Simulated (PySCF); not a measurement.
# C28H28B− (SMILES Cc1ccc([B-](c2ccc(C)cc2)(c2ccc(C)cc2)c2ccc(C)cc2)cc1): levels of theory compared

Aim: a comparison of 4 runs (HF/def2-TZVP, B3LYP/def2-TZVP, PBE/def2-TZVP, PBE0/def2-TZVP) of C28H28B−. 

The results are computed with PySCF 2.14.0.

2 further runs of the same task are left out: 2 set aside as unsound or not needed.

**1. The system as given**

The species is C28H28B− (57 atoms), meant as a singlet with charge -1. As SMILES, `Cc1ccc([B-](c2ccc(C)cc2)(c2ccc(C)cc2)c2ccc(C)cc2)cc1`. The shape comes from a force field and isn't a relaxed structure. This is one conformer, not always the lowest.

Some bond lengths: C1–C2 1.510 Å, C2–C3 1.401 Å, C3–C4 1.398 Å, C4–C5 1.407 Å, C5–B6 1.644 Å, B6–C7 1.644 Å, C7–C8 1.408 Å, C8–C9 1.398 Å, C9–C10 1.402 Å, C10–C11 1.510 Å, C10–C12 1.403 Å, C7–C13 1.409 Å, C12–C13 1.397 Å, B6–C14 1.644 Å, C14–C15 1.408 Å, C15–C16 1.398 Å. Some angles: C1–C2–C3 121.6°, C1–C2–C29 121.1°, C3–C2–C29 117.2°, C2–C3–C4 121.1°, C3–C4–C5 122.6°, C4–C5–B6 122.1°, C4–C5–C28 115.4°, B6–C5–C28 122.2°, C5–B6–C7 112.7°, C5–B6–C14 103.2°.

**2. A single-point energy at HF/def2-TZVP (density fitting with def2-universal-jkfit) (run 1)**

calc.py reads:

```python
from pyscf import gto, scf

mol = gto.M(
    atom='''
C      4.769737    -1.770138    -3.238039
C      3.563965    -1.375960    -2.419380
C      2.289338    -1.270757    -2.991749
C      1.183644    -0.884337    -2.227784
C      1.277343    -0.587612    -0.855348
B      0.001439    -0.001963    -0.000458
C      0.077777    -0.386569     1.595821
C     -0.472274     0.436925     2.596424
C     -0.514227     0.059779     3.941883
C     -0.008564    -1.177572     4.363929
C     -0.081615    -1.606064     5.809766
C      0.535896    -2.017151     3.381194
C      0.571481    -1.628963     2.039652
C      0.082028     1.617960    -0.267295
C      0.903597     2.461018     0.505415
C      1.075643     3.817146     0.214778
C      0.430675     4.410816    -0.879422
C      0.579368     5.883313    -1.177177
C     -0.378792     3.584832    -1.672476
C     -0.542900     2.230292    -1.370898
C     -1.432243    -0.650998    -0.474864
C     -2.650216     0.039362    -0.317721
C     -3.887585    -0.542758    -0.602789
C     -3.977294    -1.864791    -1.062966
C     -5.308975    -2.485524    -1.409848
C     -2.778070    -2.575319    -1.209648
C     -1.545809    -1.981099    -0.921454
C      2.569343    -0.689581    -0.302082
C      3.681492    -1.073901    -1.054300
H      5.427038    -0.904712    -3.440934
H      5.387312    -2.523023    -2.718943
H      4.474763    -2.191532    -4.212271
H      2.160822    -1.494750    -4.056983
H      0.209295    -0.808534    -2.718686
H     -0.882985     1.409903     2.312587
H     -0.949486     0.741121     4.682132
H     -1.000817    -2.184377     6.019106
H      0.770702    -2.248417     6.086447
H     -0.085446    -0.738506     6.489665
H      0.938710    -2.993793     3.673830
H      0.999504    -2.318264     1.306263
H      1.435581     2.037682     1.362110
H      1.728434     4.428869     0.848216
H      1.532061     6.279895    -0.790036
H     -0.230125     6.479269    -0.715634
H      0.545702     6.083402    -2.260944
H     -0.886937     4.011124    -2.545309
H     -1.175623     1.621654    -2.022997
H     -2.628120     1.069170     0.049975
H     -4.805924     0.038978    -0.461363
H     -5.273687    -3.584659    -1.337087
H     -5.620118    -2.239403    -2.442337
H     -6.109709    -2.128305    -0.741188
H     -2.810759    -3.615830    -1.552945
H     -0.636693    -2.577055    -1.040962
H      2.708472    -0.458190     0.757679
H      4.664261    -1.140847    -0.572975
''',
    spin=0,
    charge=-1,
    verbose=4,
    basis='def2-tzvp',
    max_memory=14880,
)

hf = scf.RHF(mol)
hf = hf.density_fit(auxbasis='def2-universal-jkfit')
hf.conv_tol = 1e-09
hf.kernel()

e_final = hf.e_tot
print('Final energy', e_final)
```

The run is started by

```
$ OMP_NUM_THREADS=8 python calc.py
```

Output:

```text
PySCF version 2.14.0

[... 116 lines left out ...]
converged SCF energy = -1101.71880150921
Final energy -1101.7188015092142
```

Wall time 3.5 min (8 threads of Intel Xeon Platinum 8488C (Sapphire Rapids), shared host); peak memory 12 GiB.

**3. A single-point energy at B3LYP/def2-TZVP (density fitting with def2-universal-jkfit) (run 2)**

Edit calc.py of step 2 so:

```diff
@@ -1,2 +1,2 @@
-from pyscf import gto, scf
+from pyscf import gto, dft
 
@@ -62,15 +62,16 @@
 ''',
-    spin=0,
     charge=-1,
+    max_memory=14880,
     verbose=4,
     basis='def2-tzvp',
-    max_memory=14880,
 )
 
-hf = scf.RHF(mol)
-hf = hf.density_fit(auxbasis='def2-universal-jkfit')
-hf.conv_tol = 1e-09
-hf.kernel()
+calc0 = dft.RKS(mol)
+calc0.xc = 'b3lyp'
+calc0 = calc0.density_fit(auxbasis='def2-universal-jkfit')
+calc0.conv_tol = 1e-09
+calc0.grids.level = 4
+calc0.kernel()
 
-e_final = hf.e_tot
-print('Final energy', e_final)
+e_tot = calc0.e_tot
+print('E = %.10f Eh' % e_tot)
```

The run is started by

```
$ OMP_NUM_THREADS=8 python calc.py
```

Output:

```text
PySCF version 2.14.0

[... 128 lines left out ...]
converged SCF energy = -1109.1922494837
E = -1109.1922494837 Eh
```

It took 11 min on 8 threads of Intel Xeon Platinum 8488C (Sapphire Rapids), shared host; peak memory 14 GiB.

Run 3 isn't shown in full; the table further down has it.

**4. The energy at PBE0/def2-TZVP (density fitting with def2-universal-jkfit) (run 4)**

job.py reads:

```python
from pyscf import gto, dft

mol = gto.Mole()
mol.atom = '''
C      4.769737    -1.770138    -3.238039
C      3.563965    -1.375960    -2.419380
C      2.289338    -1.270757    -2.991749
C      1.183644    -0.884337    -2.227784
C      1.277343    -0.587612    -0.855348
B      0.001439    -0.001963    -0.000458
C      0.077777    -0.386569     1.595821
C     -0.472274     0.436925     2.596424
C     -0.514227     0.059779     3.941883
C     -0.008564    -1.177572     4.363929
C     -0.081615    -1.606064     5.809766
C      0.535896    -2.017151     3.381194
C      0.571481    -1.628963     2.039652
C      0.082028     1.617960    -0.267295
C      0.903597     2.461018     0.505415
C      1.075643     3.817146     0.214778
C      0.430675     4.410816    -0.879422
C      0.579368     5.883313    -1.177177
C     -0.378792     3.584832    -1.672476
C     -0.542900     2.230292    -1.370898
C     -1.432243    -0.650998    -0.474864
C     -2.650216     0.039362    -0.317721
C     -3.887585    -0.542758    -0.602789
C     -3.977294    -1.864791    -1.062966
C     -5.308975    -2.485524    -1.409848
C     -2.778070    -2.575319    -1.209648
C     -1.545809    -1.981099    -0.921454
C      2.569343    -0.689581    -0.302082
C      3.681492    -1.073901    -1.054300
H      5.427038    -0.904712    -3.440934
H      5.387312    -2.523023    -2.718943
H      4.474763    -2.191532    -4.212271
H      2.160822    -1.494750    -4.056983
H      0.209295    -0.808534    -2.718686
H     -0.882985     1.409903     2.312587
H     -0.949486     0.741121     4.682132
H     -1.000817    -2.184377     6.019106
H      0.770702    -2.248417     6.086447
H     -0.085446    -0.738506     6.489665
H      0.938710    -2.993793     3.673830
H      0.999504    -2.318264     1.306263
H      1.435581     2.037682     1.362110
H      1.728434     4.428869     0.848216
H      1.532061     6.279895    -0.790036
H     -0.230125     6.479269    -0.715634
H      0.545702     6.083402    -2.260944
H     -0.886937     4.011124    -2.545309
H     -1.175623     1.621654    -2.022997
H     -2.628120     1.069170     0.049975
H     -4.805924     0.038978    -0.461363
H     -5.273687    -3.584659    -1.337087
H     -5.620118    -2.239403    -2.442337
H     -6.109709    -2.128305    -0.741188
H     -2.810759    -3.615830    -1.552945
H     -0.636693    -2.577055    -1.040962
H      2.708472    -0.458190     0.757679
H      4.664261    -1.140847    -0.572975
'''
mol.charge = -1
mol.basis = 'def2-tzvp'
mol.spin = 0
mol.max_memory = 14880
mol.verbose = 4
mol.build()

mf = dft.RKS(mol)
mf.xc = 'pbe0'
mf = mf.density_fit(auxbasis='def2-universal-jkfit')
mf.grids.level = 4
mf.conv_tol = 1e-09
mf.kernel()

etot = mf.e_tot
print('Final energy', etot)
```

The run is started by

```
$ OMP_NUM_THREADS=8 python job.py
```

Output:

```text
PySCF version 2.14.0

[... 127 lines left out ...]
converged SCF energy = -1107.82453035501
Final energy -1107.8245303550138
```

Wall time 10 min (8 threads of Intel Xeon Platinum 8488C (Sapphire Rapids), shared host); peak memory 14 GiB.

**5. The series**

| run | level | integration grid | energy (Eh) | HOMO energy (eV) | LUMO energy (eV) | HOMO–LUMO gap (eV) | wall time |
| --- | --- | --- | --- | --- | --- | --- | --- |
| 1 | HF/def2-TZVP (density fitting with def2-universal-jkfit) | – | -1101.718802 | -4.53 | 6.25 | 10.78 | 3.5 min |
| 2 | B3LYP/def2-TZVP (density fitting with def2-universal-jkfit) | 4 | -1109.192249 | -2.66 | 2.68 | 5.34 | 11 min |
| 3 | PBE/def2-TZVP (density fitting with def2-universal-jkfit) | 4 | -1107.695421 | -1.96 | 1.98 | 3.93 | 10 min |
| 4 | PBE0/def2-TZVP (density fitting with def2-universal-jkfit) | 4 | -1107.824530 | -2.86 | 2.85 | 5.70 | 10 min |

**6. Results**

| quantity | value |
| --- | --- |
| run 4: total energy | -1107.82453 Eh |
| run 4: HOMO energy | -2.86 eV |
| run 4: LUMO energy | 2.85 eV |
| run 4: HOMO–LUMO gap (to an unbound level, set by the basis) | 5.70 eV |

**Reading.** The HOMO–LUMO gap runs from 3.93 eV (PBE/def2-TZVP) to 10.78 eV (HF/def2-TZVP). Exact exchange widens orbital gaps. The empty levels of an anion lie above zero and hang on the basis. Totals of different functionals can't be ranked against each other. All runs together took 34 min, the longest 11 min.
